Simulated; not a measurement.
# TaSiH2+ (septet): relaxing a cheap start

Computed with an electronic-structure code, Gaussian basis. Level: UKS PBE0/def2-TZVP.

**1. The starting structure**

4 atoms, charge 1, spin multiplicity 7.

Atoms are counted from 1 here; the program's logs count them from 0.

Bond lengths: Ta1–Si2 2.607 Å, Si2–H3 1.605 Å, Si2–H4 1.605 Å. Angles: Ta1–Si2–H3 143.4°, Ta1–Si2–H4 143.5°, H3–Si2–H4 73.0°.

The start was built by rule and, where that kept it together, relaxed with GFN2-xTB. Sticks and bond lists go by distance. No spin-orbit coupling is included. Elements past krypton take def2 core potentials. 

**2. Relaxation**

The input, in.yaml:

```yaml
crystal:
  periodic: [false, false, false]
  atoms:
    - {symbol: Ta, position_ang: [-2.600185, 0.004715, -0.003429]}
    - {symbol: Si, position_ang: [0.006679, -0.000792, 0.001129]}
    - {symbol: H, position_ang: [1.297664, 0.953379, -0.000920]}
    - {symbol: H, position_ang: [1.295842, -0.957302, 0.003221]}
basis:
  gaussian: {orbitals: def2-TZVP}
total_charge: 1
magnetization: {spin_polarized: true, initial_magnetization: 6}
hamiltonian: {xc: pbe0}
relax: {f_tol: 0.004, max_steps: 80}
```

The run is started by

```bash
dft run in.yaml --threads 1 --pin off --events-out ev --progress --plain --max-ram 2176MiB
```

**Question.** How long does this run take on 1 thread of Intel Xeon Platinum 8488C, shared host, and how much memory does it need?

About 2.9 min, with a peak of 0.26 GiB.
